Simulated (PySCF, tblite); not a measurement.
# C₇H₈Br radical: geometry, infrared bands and EPR parameters

Wanted: the infrared bands and EPR parameters of C₇H₈Br radical (`C[C]1C=C/C1=C\CBr`), by calculation.

Programs: tblite 0.8.0 and PySCF 2.14.0, with density-fitted response routines of our own. Each step states its level of theory. These are calculated values for one molecule in the gas phase, unless marked as measured. Atoms count from 0, in the outputs and in this text.

## Step 1: Starting geometry

16 atoms, charge 0, multiplicity 2; geometry from: force field or distance geometry start.

Bonds of the start (Å): C0–C1 1.50, C1–C2 1.49, C2–C3 1.32, C3–C4 1.44, C4–C5 1.32, C5–C6 1.48, C6–Br7 1.95, C4–C1 1.48, C0–H8 1.11, C0–H9 1.12, C0–H10 1.11, C2–H11 1.10, C3–H12 1.07, C5–H13 1.07, C6–H14 1.12, C6–H15 1.09.

## Step 2: Optimising the geometry with GFN2-xTB

Job settings and geometry (Å):

```
{"job": {"kind": "relax", "xc": "GFN2-xTB", "basis": "xTB"}, "charge": 0, "multiplicity": 2}
C     -2.158500     0.645700     0.032100
C     -1.373500    -0.361500     0.815900
C     -1.172700    -1.680400     0.161100
C      0.096400    -1.525100    -0.150500
C      0.065700    -0.233700     0.483800
C      0.960800     0.715800     0.660100
C      2.373400     0.633500     0.214700
Br     3.626300     0.770600     1.704100
H     -1.567200     1.540500    -0.238300
H     -2.973200     1.002800     0.717000
H     -2.579000     0.228100    -0.900600
H     -1.866600    -2.510400    -0.034400
H      0.862800    -2.099900    -0.619700
H      0.652400     1.609900     1.170400
H      2.550400     1.558900    -0.399300
H      2.495000    -0.286000    -0.360400
```

The run is started by

```sh
$ OMP_NUM_THREADS=1 python probes_run.py task.json out
```

The driver reads the jobs from task.json and runs them one after another.

**Question.** This job is followed by: GFN2-xTB harmonic vibrations, gas phase; UKS B3LYP, def2-TZVP-core on Br, pcH-1 on C H, non-relativistic, mean-field spin-orbit, GIAO. Predict these results of the whole session: strongest single infrared mode (GFN2-xTB); zero-point energy (GFN2-xTB); g(iso) (B3LYP); ⟨S²⟩; largest a(iso) (averaged by class); potential on the surface of density 0.002 e/bohr³, 1st and 99th percentile.

As calculated:

```
                                                                  quantity                 value
                                 strongest single infrared mode (GFN2-xTB)  3130 cm⁻¹, 36 km/mol
                                              zero-point energy (GFN2-xTB)         76.0 kcal/mol
                                                            g(iso) (B3LYP)               2.00239
                                                                      ⟨S²⟩    0.776 (exact 0.75)
                                        largest a(iso) (averaged by class)   13C on C3, 63.9 MHz
potential on the surface of density 0.002 e/bohr³, 1st and 99th percentile    -0.87 V and 1.07 V
```

What this shows: The optimisation took 164 steps and gained 1.266 eV; among the close pairs (by a distance rule), C1–C2 changed most, from 1.486 to 1.400 Å. All 42 modes are real, so the xTB geometry is a minimum. The strongest single mode, at 3130 cm⁻¹, moves mainly H11. Unscaled tight-binding wavenumbers are off by several per cent, some by more. Its intensities can rank the bands wrongly. The largest spin populations lie on C3 (0.69 e), C1 (0.63 e). The isotropic g lies 0.1 ppt above the free-electron value. The hyperfine terms hold no scalar relativity, which the heavier nuclei need. The conformer search found further structures of the same energy, which may be mirror or relabelled copies of this one.

Wall times with 16 atoms in the input: PySCF, 3.6 min on one thread of Arm Neoverse V2. The hosts were shared with other jobs.
